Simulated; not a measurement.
**As started on an O site and an O vacancy in baddeleyite HfO2, 95 atoms, charge +1**

How does the host give way around this defect, what does it cost to form, and which levels does it put into the gap? The levels of theory are PBEsol and HSE06.

All numbers are computed with an electronic-structure code (PAW, plane waves).

## (1) The starting cell

95 atoms (32 Hf, 62 O, 1 As); a = 10.192 Å, b = 10.353 Å, c = 10.541 Å, α = 90.00°, β = 99.61°, γ = 90.00°. All atoms were shaken off their sites by about 0.02 Å along each axis; atoms next to an added one may be pushed further to make room. Defect site 1: (0.464, 0.419, 0.580). Defect site 2: (0.224, 0.371, 0.490).

Plan of the steps: (2) PBEsol relaxation at the single k point (¼, ¼, ¼), on 1 × NVIDIA GB200 with 8 threads of Arm Neoverse-V2; (3) HSE06 single point at the single k point (¼, ¼, ¼), on 1 × NVIDIA GB200 with 8 threads of Arm Neoverse-V2.

## (2) Relaxing the atoms with PBEsol

The input, in.yaml:

```yaml
crystal:
  lattice:
    - [10.192033, 0.000000, -0.028122]
    - [0.000000, 10.353053, 0.000000]
    - [-1.730651, 0.000000, 10.398275]
  atoms:
    - { symbol: Hf, position: [0.139508, 0.021994, 0.102950] }
    - { symbol: Hf, position: [0.137642, 0.022288, 0.601751] }
    - { symbol: Hf, position: [0.136979, 0.522388, 0.102885] }
    - { symbol: Hf, position: [0.139371, 0.520710, 0.606566] }
    - { symbol: Hf, position: [0.640759, 0.024040, 0.101281] }
    - { symbol: Hf, position: [0.638293, 0.019922, 0.602888] }
    - { symbol: Hf, position: [0.636891, 0.520742, 0.107071] }
    - { symbol: Hf, position: [0.640973, 0.521521, 0.604379] }
    - { symbol: Hf, position: [0.360979, 0.269462, 0.149838] }
    - { symbol: Hf, position: [0.364170, 0.266008, 0.648086] }
    - { symbol: Hf, position: [0.363032, 0.775210, 0.144335] }
    - { symbol: Hf, position: [0.360928, 0.768832, 0.641865] }
    - { symbol: Hf, position: [0.863288, 0.271423, 0.147780] }
    - { symbol: Hf, position: [0.863621, 0.274412, 0.645325] }
    - { symbol: Hf, position: [0.864063, 0.769816, 0.145849] }
    - { symbol: Hf, position: [0.863461, 0.772010, 0.649381] }
    - { symbol: Hf, position: [0.362368, 0.481994, 0.394166] }
    - { symbol: Hf, position: [0.359625, 0.477254, 0.896810] }
    - { symbol: Hf, position: [0.362951, 0.979205, 0.393815] }
    - { symbol: Hf, position: [0.360929, 0.978421, 0.892814] }
    - { symbol: Hf, position: [0.864393, 0.478830, 0.394519] }
    - { symbol: Hf, position: [0.859764, 0.476674, 0.895170] }
    - { symbol: Hf, position: [0.861735, 0.981625, 0.396934] }
    - { symbol: Hf, position: [0.862727, 0.976406, 0.897199] }
    - { symbol: Hf, position: [0.142080, 0.225438, 0.351913] }
    - { symbol: Hf, position: [0.136460, 0.230343, 0.850093] }
    - { symbol: Hf, position: [0.142162, 0.731007, 0.357297] }
    - { symbol: Hf, position: [0.137136, 0.729345, 0.856484] }
    - { symbol: Hf, position: [0.638390, 0.233145, 0.358624] }
    - { symbol: Hf, position: [0.634796, 0.227295, 0.853609] }
    - { symbol: Hf, position: [0.636318, 0.726836, 0.352903] }
    - { symbol: Hf, position: [0.642142, 0.724928, 0.856609] }
    - { symbol: O, position: [0.031896, 0.166264, 0.167098] }
    - { symbol: O, position: [0.033879, 0.165463, 0.670082] }
    - { symbol: O, position: [0.033780, 0.669424, 0.172082] }
    - { symbol: O, position: [0.033482, 0.669555, 0.670584] }
    - { symbol: O, position: [0.537937, 0.167386, 0.168323] }
    - { symbol: O, position: [0.533842, 0.169856, 0.670747] }
    - { symbol: O, position: [0.536437, 0.667703, 0.168125] }
    - { symbol: O, position: [0.536888, 0.668674, 0.674382] }
    - { symbol: O, position: [0.468050, 0.416069, 0.081575] }
    - { symbol: O, position: [0.465083, 0.917440, 0.076235] }
    - { symbol: O, position: [0.465368, 0.920289, 0.580525] }
    - { symbol: O, position: [0.967009, 0.423724, 0.079293] }
    - { symbol: O, position: [0.966809, 0.417150, 0.577596] }
    - { symbol: O, position: [0.962703, 0.917381, 0.076394] }
    - { symbol: O, position: [0.961488, 0.918782, 0.579616] }
    - { symbol: O, position: [0.465186, 0.331613, 0.329705] }
    - { symbol: O, position: [0.464847, 0.327818, 0.827075] }
    - { symbol: O, position: [0.462654, 0.830937, 0.327363] }
    - { symbol: O, position: [0.464362, 0.830144, 0.826840] }
    - { symbol: O, position: [0.963983, 0.333932, 0.327972] }
    - { symbol: O, position: [0.965127, 0.329290, 0.827028] }
    - { symbol: O, position: [0.966332, 0.832000, 0.328973] }
    - { symbol: O, position: [0.963158, 0.830760, 0.825981] }
    - { symbol: O, position: [0.031515, 0.081581, 0.421595] }
    - { symbol: O, position: [0.031673, 0.085700, 0.920243] }
    - { symbol: O, position: [0.034684, 0.583173, 0.419583] }
    - { symbol: O, position: [0.034575, 0.579792, 0.919039] }
    - { symbol: O, position: [0.536629, 0.081069, 0.416378] }
    - { symbol: O, position: [0.534242, 0.080597, 0.923043] }
    - { symbol: O, position: [0.533563, 0.579980, 0.424581] }
    - { symbol: O, position: [0.533636, 0.582647, 0.919223] }
    - { symbol: O, position: [0.226026, 0.377944, 0.240306] }
    - { symbol: O, position: [0.220536, 0.382143, 0.743932] }
    - { symbol: O, position: [0.226520, 0.876927, 0.240114] }
    - { symbol: O, position: [0.226372, 0.876515, 0.739832] }
    - { symbol: O, position: [0.724632, 0.379426, 0.240625] }
    - { symbol: O, position: [0.725792, 0.381109, 0.743625] }
    - { symbol: O, position: [0.728080, 0.878983, 0.242513] }
    - { symbol: O, position: [0.724028, 0.880228, 0.740052] }
    - { symbol: O, position: [0.275500, 0.128407, 0.010672] }
    - { symbol: O, position: [0.274822, 0.130188, 0.507264] }
    - { symbol: O, position: [0.275587, 0.628888, 0.011328] }
    - { symbol: O, position: [0.277241, 0.630488, 0.509207] }
    - { symbol: O, position: [0.776287, 0.129395, 0.012243] }
    - { symbol: O, position: [0.777916, 0.127792, 0.510553] }
    - { symbol: O, position: [0.774322, 0.628136, 0.008004] }
    - { symbol: O, position: [0.773953, 0.631081, 0.510085] }
    - { symbol: O, position: [0.275897, 0.116708, 0.263283] }
    - { symbol: O, position: [0.277952, 0.120588, 0.760823] }
    - { symbol: O, position: [0.278854, 0.617538, 0.262270] }
    - { symbol: O, position: [0.277276, 0.619736, 0.759849] }
    - { symbol: O, position: [0.771774, 0.118277, 0.261005] }
    - { symbol: O, position: [0.773594, 0.122548, 0.758217] }
    - { symbol: O, position: [0.772619, 0.621226, 0.262325] }
    - { symbol: O, position: [0.777796, 0.618893, 0.760480] }
    - { symbol: O, position: [0.222226, 0.373459, 0.988951] }
    - { symbol: O, position: [0.223722, 0.873451, 0.486850] }
    - { symbol: O, position: [0.222897, 0.873221, 0.986969] }
    - { symbol: O, position: [0.722651, 0.367945, 0.490962] }
    - { symbol: O, position: [0.724366, 0.370701, 0.991675] }
    - { symbol: O, position: [0.720438, 0.871374, 0.492336] }
    - { symbol: O, position: [0.721523, 0.869911, 0.989983] }
    - { symbol: As, position: [0.464631, 0.418651, 0.580728] }
  symmetry: { detect: false }
kpoints:
  mp_grid: { grid: [1, 1, 1], shift: [0.25, 0.25, 0.25] }
hamiltonian:
  xc: pbesol
total_charge: 1
scf:
  occupations: { method: fermi_dirac, width: 0.01 }
relax:
  f_tol: 0.03
  max_steps: 80
  escape_saddle: false
  adjacent_minimum: "off"
output:
  forces: true
  eigenvalues: true
  populations: true
  charged_corrections: { epsilon: 18 }
```

Started as:

```bash
$ dft run in.yaml --threads 8 --pin off --max-ram 118750MiB --runs-dir r --events-out ev --progress --plain --backend cuda --devices 0, --max-vram 170GiB
```

After this run come: HSE06 on the final geometry.

Before running it: what results should come out? Wanted: for each run, formation energy; host gap; top filled to lowest empty.

**Answer**, as computed:

| level | time | formation energy (eV) | host gap (eV) | top filled to lowest empty (eV) |
| --- | --- | --- | --- | --- |
| PBEsol, relaxation | 11 s (GPU) | 10.89 | 3.96 | 1.91 |
| HSE06 | 52 s (GPU) | 10.25 | 5.68 | 2.89 |

```
     quantity                              value
   relaxation  10 recorded steps, 8.31 eV gained
largest shift                      0.76 Å (As95)
```

**What this shows.** The relaxation lowers the energy by 8.31 eV; the largest shift is 0.76 Å (As95). The formation energy at E_F = VBM goes from 10.89 eV (PBEsol) to 10.25 eV (HSE06), as the host gap goes from 3.96 to 5.68 eV. The reservoirs are the elements' reference phases; where the defect changes the composition, the value depends on that choice. HSE06 puts 4 localised levels over 0.1 eV inside the gap, at 1.20 (filled), 1.53 (filled), 2.40 (filled), 5.29 (empty) eV, the tightest of them shared by about 4 atoms. No spin–orbit coupling is included; with elements this heavy it would shift the edges. The host's edges were read at Γ, so band-like levels at this k point need not coincide with them. Finite-cell errors of some tenths of an eV remain in such numbers. The dielectric constant of 18 in the correction is an assumed value.
